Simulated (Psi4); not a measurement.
# SiBrCl3 (bromotrichlorosilane): M06-L/cc-pVDZ

Aim: the vertical ionisation energy of SiBrCl3 (bromotrichlorosilane) at M06-L/cc-pVDZ, from 2 runs. 

The calculation is run with Psi4 1.11.

5 further runs of the same task are left out: 5 that didn't finish.

### 1 The structure to begin with

SiBrCl3: 5 atoms, total charge 0, spin state singlet. As SMILES, `Cl[Si](Cl)(Cl)Br`. The shape is that of a PBE0-D4/def2-TZVP optimisation.

Bond lengths: Cl1–Si2 2.023 Å, Si2–Cl3 2.023 Å, Si2–Cl4 2.023 Å, Si2–Br5 2.188 Å. Angles: Cl1–Si2–Cl3 109.3°, Cl1–Si2–Cl4 109.3°, Cl1–Si2–Br5 109.7°, Cl3–Si2–Cl4 109.3°, Cl3–Si2–Br5 109.7°, Cl4–Si2–Br5 109.7°.

### 2 The energy at M06-L/cc-pVDZ

The input, brcl3si.xyz:

```xyz
5
BrCl3Si
Cl    -0.852900    -0.217700     1.821600
Si     0.003400    -0.042600    -0.003200
Cl     1.690500    -1.158200    -0.059200
Cl    -1.285700    -0.709700    -1.412800
Br     0.494400     2.054400    -0.387900
```

The input, brcl3si.py:

```python
import psi4

psi4.set_memory(1600000000)
psi4.set_num_threads(1)
psi4.core.set_output_file('output.dat', False)

with open('brcl3si.xyz') as f:
    atoms = ''.join(f.readlines()[2:])
molecule = psi4.geometry('0 1\n' + atoms + 'symmetry c1')

psi4.set_options({
    'basis': 'cc-pVDZ',
    'reference': 'rks',
    'puream': True,
    'e_convergence': 1e-09,
    'd_convergence': 1e-08,
    'scf_type': 'pk',
    'dft_radial_points': 99,
    'dft_spherical_points': 590,
})

energy_value = psi4.energy("m06-l")
print('E =', round(energy_value, 9))
```

Launch:

```
$ python brcl3si.py
```

output.dat:

```text
[...]
  Running in c1 symmetry.
[...]
  Nuclear repulsion =  718.568526331859971
[...]
  Multiplicity = 1
[...]
  Nalpha       = 50
  Nbeta        = 50
[...]
    Number of basis functions: 99
[...]
   @RKS iter   1: -4244.14883023758648   -9.70736e-01   6.69856e-03 DIIS/ADIIS
[...]
   @RKS iter  11: -4244.32059473776462   -1.81899e-12   3.65950e-09 DIIS
[...]
    Orbital Energies [Eh]
    ---------------------
    Doubly Occupied:
       1A   -482.206289     2A   -101.216340     3A   -101.216329
       4A   -101.216309     5A    -65.992960     6A    -62.462964
       7A    -56.169432     8A    -56.166964     9A    -56.166964
      10A     -9.440318    11A     -9.440300    12A     -9.440282
      13A     -8.750224    14A     -7.145986    15A     -7.145976
      16A     -7.145957    17A     -7.138415    18A     -7.138410
      19A     -7.138405    20A     -7.138400    21A     -7.138386
      22A     -7.138382    23A     -6.521955    24A     -6.511495
      25A     -6.511495    26A     -5.388756    27A     -3.698436
      28A     -3.698434    29A     -3.698110    30A     -2.591054
      31A     -2.588417    32A     -2.588417    33A     -2.580554
      34A     -2.580553    35A     -0.860062    36A     -0.820185
[...]
  @RKS Final Energy: -4244.32059473776462
   => Energetics <=
    Nuclear Repulsion Energy =            718.5685263318599709
    One-Electron Energy =               -7322.2341257485031747
    Two-Electron Energy =                2556.4170225670286527
    DFT Exchange-Correlation Energy =    -197.0720178881500146
    Empirical Dispersion Energy =           0.0000000000000000
    VV10 Nonlocal Energy =                  0.0000000000000000
    Total Energy =                      -4244.3205947377646226
[...]
 Multipole Moments:
 ------------------------------------------------------------------------------------
     Multipole            Electronic (a.u.)      Nuclear  (a.u.)        Total (a.u.)
 ------------------------------------------------------------------------------------
 L = 1.  Multiply by 2.5417464519 to convert [e a0] to [Debye]
 Dipole X            :          2.5496170           -2.5216003            0.0280167
 Dipole Y            :         10.8901785          -10.7698652            0.1203133
 Dipole Z            :         -1.9978407            1.9757931           -0.0220476
 Magnitude           :                                                    0.1254843
[...]
```

Standard output:

```text
E = -4244.320594738
```

Wall time 100 s (1 thread of Intel Xeon Platinum 8375C at 2.90GHz (Ice Lake), shared host); peak memory 1 GiB.

### 3 The doublet cation, same level

The input, calc.dat:

```
memory 1600 mb

molecule {
  1 2
  Cl
  Si 1 2.023315
  Cl 2 2.023365 1 109.27652
  Cl 2 2.023308 1 109.278 3 119.53035
  Br 2 2.187803 4 109.66423 1 -120.23664
  symmetry c1
  no_reorient
  no_com
}

set globals {
  reference uks
  puream true
  e_convergence 1e-09
  d_convergence 1e-08
  scf_type pk
  dft_radial_points 99
  dft_spherical_points 590
  maxiter 200
}

result, w = energy('m06-l/cc-pVDZ', return_wfn=True)
oeprop(w, 'WIBERG_LOWDIN_INDICES', 'DIPOLE', 'MULLIKEN_CHARGES')
```

Launch:

```
$ psi4 -n 1 calc.dat calc.out
```

calc.out, shortened:

```text
[...]
  Running in c1 symmetry.
[...]
  Nuclear repulsion =  718.568568850221368
[...]
  Multiplicity = 2
[...]
  Nalpha       = 50
  Nbeta        = 49
[...]
    Number of basis functions: 99
[...]
   @UKS iter   1: -4243.75081258475711   -5.72718e-01   6.32270e-03 ADIIS/DIIS
[...]
   @UKS iter  26: -4243.92137866486337   -5.45697e-12   6.76012e-10 DIIS
[...]
   @S^2 Observed:                7.524689729E-01
[...]
  @UKS Final Energy: -4243.92137866486337
   => Energetics <=
    Nuclear Repulsion Energy =            718.5685688502213679
    One-Electron Energy =               -7300.1959842286460116
    Two-Electron Energy =                2534.4090120862165350
    DFT Exchange-Correlation Energy =    -196.7029753726556294
    Empirical Dispersion Energy =           0.0000000000000000
    VV10 Nonlocal Energy =                  0.0000000000000000
    Total Energy =                      -4243.9213786648633686
[...]
 Multipole Moments:
 ------------------------------------------------------------------------------------
     Multipole            Electronic (a.u.)      Nuclear  (a.u.)        Total (a.u.)
 ------------------------------------------------------------------------------------
 L = 1.  Multiply by 2.5417464519 to convert [e a0] to [Debye]
 Dipole X            :         -9.3206859            9.1416374           -0.1790485
 Dipole Y            :          5.3406221           -5.3278032            0.0128189
 Dipole Z            :          3.7902904           -3.7811579            0.0091325
 Magnitude           :                                                    0.1797389
[...]
  Mulliken Charges: (a.u.)
   Center  Symbol    Alpha    Beta     Spin     Total
       1    CL     8.58332  8.38275  0.20057  0.03393
       2    SI     6.63253  6.71738 -0.08485  0.65009
       3    CL     8.58337  8.38269  0.20068  0.03393
       4    CL     8.56897  8.42120  0.14777  0.00983
       5    BR    17.63180 17.09597  0.53583  0.27222
   Total alpha = 50.00000, Total beta = 49.00000, Total charge =  1.00000
  Wiberg Bond Indices using Orthogonal Lowdin Orbitals:
  Total Bond Index:
[...]
```

Wall time 2.7 min (1 thread of Intel Xeon Platinum 8375C at 2.90GHz (Ice Lake), shared host); peak memory 1 GiB.

### 4 Summary of results

Level: M06-L/cc-pVDZ.

```
                                          quantity           value
                     singlet SiBrCl3: total energy  -4244.32059 Eh
                    singlet SiBrCl3: dipole moment          0.32 D
                      singlet SiBrCl3: HOMO energy        -8.06 eV
                      singlet SiBrCl3: LUMO energy        -1.55 eV
                    singlet SiBrCl3: HOMO–LUMO gap         6.50 eV
                      doublet cation: total energy  -4243.92138 Eh
doublet cation: HOMO energy (highest over α and β)       -13.67 eV
 doublet cation: LUMO energy (lowest over α and β)       -13.62 eV
                              doublet cation: ⟨S²⟩           0.752
vertical ionisation energy (to the doublet cation)       10.863 eV
```

Removing an electron at fixed nuclei costs 10.86 eV (251 kcal/mol). −ε(HOMO) before ionisation, 8.06 eV, is 2.81 eV below this ionisation energy.
